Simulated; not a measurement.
# Nb2C3: from a guess to a relaxed structure, part 3 of 4

Aim: relax a trial structure of Nb2C3 and see where it ends.

DFT PBE, scalar-relativistic, plane waves, PAW. The steps go on from the part before.

## (4) Another rough relaxation

The end of the coarse run is made exact in the group found at a tolerance of 0.06 Å and reduced to its primitive cell.

input.yaml

```yaml
crystal:
  lattice:
    - [5.4255060714, 0.0, 0.0]
    - [-2.7127530357, 4.6986260862, 0.0]
    - [0.0, 0.0, 2.9848473738]
  atoms:
    - { symbol: Nb, position: [0.3333333333, 0.6666666667, 0.5] }
    - { symbol: Nb, position: [0.6666666667, 0.3333333333, 0.5] }
    - { symbol: C, position: [0.5, 0.0, 0.0] }
    - { symbol: C, position: [0.0, 0.5, 0.0] }
    - { symbol: C, position: [0.5, 0.5, 0.0] }
basis:
  ecutwfc: 420
kpoints:
  mp_grid: { grid: [6, 6, 6] }
hamiltonian:
  xc: pbe
scf:
  occupations: { method: gaussian, width: 0.1 }
  lower_state_search: "off"
output:
  forces: true
  stress: true
  eigenvalues: true
relax:
  adjacent_minimum: "off"
  f_tol: 0.04
  max_steps: 70
  cell: { stress_tol: 0.4 }
```

Run with:

```console
dft run input.yaml --threads 1 --pin off --max-ram 2560MiB --backend cpu --events-out ev --progress --plain --runs-dir out
```

Log, shortened:

```text
Warning: RAYON_NUM_THREADS=1 ignored (pool sized by the plan → 1); use --threads N
[...]
Pseudopotentials: kind: paw
Pseudopotential: Nb, paw, valence charge 13, recommended cutoff 420 eV (normal), Nb.paw
Pseudopotential: C, paw, valence charge 4, recommended cutoff 420 eV (normal), C.paw
Functional definition: PBE
[...]
Crystal: 5 atoms, lattice volume = 76.091 Å³
[...]
  cell:  # Å, volume = 76.2533 Å³
    - [5.441364699176248, 2.054889173340142e-35, 0.0]
    - [-2.720682349588124, 4.7123600607425, 0.0]
    - [0.0, 0.0, 2.9738043667849423]
  atoms:
    - { symbol: Nb, position: [0.33333333333333326, 0.6666666666666666, 0.5] }
    - { symbol: Nb, position: [0.6666666666666669, 0.33333333333333326, 0.5] }
    - { symbol: C, position: [0.5, -1.7078839546662342e-37, 0.0] }
    - { symbol: C, position: [-2.7755575615628914e-17, 0.49999999999999994, 0.0] }
    - { symbol: C, position: [0.5, 0.49999999999999994, 0.0] }
```

Run time: 17 s. Hardware: 1 thread of AMD EPYC (Zen 3), shared host; peak memory 0.39 GiB.

Step by step:

```
step  E - E(step 1) (eV/cell)  largest force component (eV/Å)  pressure (GPa)  volume (Å³)
   1                   0.0000                          0.0000           -0.10        76.09
   2                   0.0012                          0.0000            0.08        76.46
   3                  -0.0016                          0.0000           -0.02        76.25
   4                  -0.0019                          0.0000           -0.02        76.25
```

Step 1 is the start. Step 4 repeats the geometry before it on a plane-wave basis chosen anew for that cell, so its energy need not be comparable with the rows above. Step 2 was tried and not accepted.

|  | before | after | change |
| --- | --- | --- | --- |
| a (Å) | 5.426 | 5.441 | +0.3 % |
| b (Å) | 5.426 | 5.441 | +0.3 % |
| c (Å) | 2.985 | 2.974 | -0.4 % |
| volume (Å³/atom) | 15.22 | 15.25 | +0.2 % |
| shortest distance (Å) | 2.163 | 2.163 | 0.0 % |
| space group (0.01 Å) | P6/mmm | P6/mmm | same |

The run keeps the 24 symmetry operations of the start, so it could not have lowered the symmetry.

## (5) Spin check on a coarse mesh

input.yaml

```yaml
crystal:
  lattice:
    - [5.4413646992, 0.0, 0.0]
    - [-2.7206823496, 4.7123600607, 0.0]
    - [0.0, 0.0, 2.9738043668]
  atoms:
    - { symbol: Nb, position: [0.3333333333, 0.6666666667, 0.5], spin: 1.0 }
    - { symbol: Nb, position: [0.6666666667, 0.3333333333, 0.5], spin: 1.0 }
    - { symbol: C, position: [0.5, 0.0, 0.0] }
    - { symbol: C, position: [0.0, 0.5, 0.0] }
    - { symbol: C, position: [0.5, 0.5, 0.0] }
basis:
  ecutwfc: 420
kpoints:
  mp_grid: { grid: [6, 6, 6] }
hamiltonian:
  xc: pbe
scf:
  occupations: { method: gaussian, width: 0.1 }
  lower_state_search: "off"
output:
  forces: true
  stress: true
  eigenvalues: true
  populations: true
magnetization:
  spin_polarized: true
```

Run with:

```console
dft run input.yaml --threads 1 --pin off --max-ram 2560MiB --backend cpu --events-out ev --progress --plain --runs-dir out
```

Log, shortened:

```text
[...]
SCF converged after 16 iterations
Magnetization: -0.0000 μB (19.0000 up, 19.0000 down)
Absolute magnetization: 0.0000 μB (∫|ρ↑−ρ↓|, with the PAW one-centre terms)
Spin contamination: 0.0000 ħ² per cell (⟨S²⟩ above its minimum at these occupations)
[...]
       -0.000000       0.002052       0.000000
        0.000000       0.000000      -0.057171
  P = ⅓ Tr σ = -0.0177 GPa (-0.177 kbar)
--- Band table (eV; the first three rows and the last of 56) ---
[... band rows left out ...]
[...]
--- Löwdin populations: 5 sites ---
  site symbol       q [e]    m [muB]
     0     Nb     12.2062     0.0000
     1     Nb     12.2062     0.0000
     2      C      4.4834    -0.0000
     3      C      4.4834    -0.0000
     4      C      4.4834    -0.0000
  spilling = 0.003616 (of n_electrons = 38.000000)
```

It took 11 s on 1 thread of AMD EPYC (Zen 3), shared host; peak memory 0.41 GiB.

Site by site:

```csv
atom,Löwdin electrons
Nb1,12.21
Nb2,12.21
C3,4.48
C4,4.48
C5,4.48
```

The same cell is solved with trial moments on Nb. The largest site moment that stays is 0.00 μB and the cell's total 0.00 μB. The workflow keeps spin only above 0.25 μB on a site, so the next run goes without spin.

(Continued in part 4 of 4.)
